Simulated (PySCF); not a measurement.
**CdAt−: bond curves at several levels of theory**

One table from this session's results is given with a row withheld; the runs are named, their logs left out.

Method: Cd def2-SVPD with ECP28, At def2-SVPD with ECP60, scalar-relativistic core potentials; program: PySCF 2.14.0.

1 further run of the same task is left out (set aside as unsound or not needed).

The first run:

A driver script around PySCF takes these settings:

```
atoms                         : Cd, At
charge                        : -1
basis                         : Cd def2-SVPD with ECP28, At def2-SVPD with ECP60
Hamiltonian                   : scalar-relativistic core potentials
basis functions               : 69
electrons treated             : 46
masses in u                   : 113.9034, 209.9871
levels                        : PBE0, PBE, r²SCAN, r²SCAN0, BHandHLYP, M06, LC-ωPBE, HF, MP2, SCS-MP2, CCSD, CCSD(T)
grid                          : 80 radial by 434 angular points
occupations                   : held fixed by the projection of orbital angular momentum
dissociation limit            : Cd + At−, each in its ground configuration
starting distance in angstrom : 2.925
values of 2S to try           : 0, 2
```

Run with:

```sh
> OMP_NUM_THREADS=1 python dia.py task.json out
```

Among the steps run: Input; The PBE0 curve of the state that the search chose; PBE; r²SCAN (meta-GGA); r²SCAN0 (hybrid meta-GGA); BHandHLYP (global hybrid GGA); M06 (hybrid meta-GGA); LC-ωPBE; RHF (mean field); MP2 and coupled cluster.

One of the session's tables, all rows but one given; the rest of the session is left out.

It belongs to the step «Constants by level of theory». 

| level | Re (Å) | ωe (cm⁻¹) | De (eV) |
| --- | --- | --- | --- |
| RHF | 3.562 | 42.6 | 0.217 |
| RHF-MP2 | 3.320 | 60.7 | 0.371 |
| RHF-SCS-MP2 | 3.391 | 54.9 | 0.315 |
| RHF-CCSD | 3.377 | 56.0 | 0.323 |
| RHF-CCSD(T) | 3.349 | 58.6 | 0.347 |
| PBE | 3.315 | 63.5 | 0.398 |
| r²SCAN | 3.255 | 69.6 | 0.458 |
| PBE0 | 3.292 | 64.5 | 0.392 |
| r²SCAN0 | 3.257 | 68.4 | 0.434 |
| M06 | 3.300 | 66.8 | 0.466 |
| BHandHLYP | ? | ? | ? |
| LC-ωPBE | 3.249 | 65.2 | 0.372 |

Estimate the missing values for BHandHLYP.

As computed: Re (Å): 3.382; ωe (cm⁻¹): 56.1; De (eV): 0.292. In the column «Re (Å)» it lies between RHF-CCSD (3.377) and RHF-SCS-MP2 (3.391).

De is counted to Cd + At− in their ground configurations.
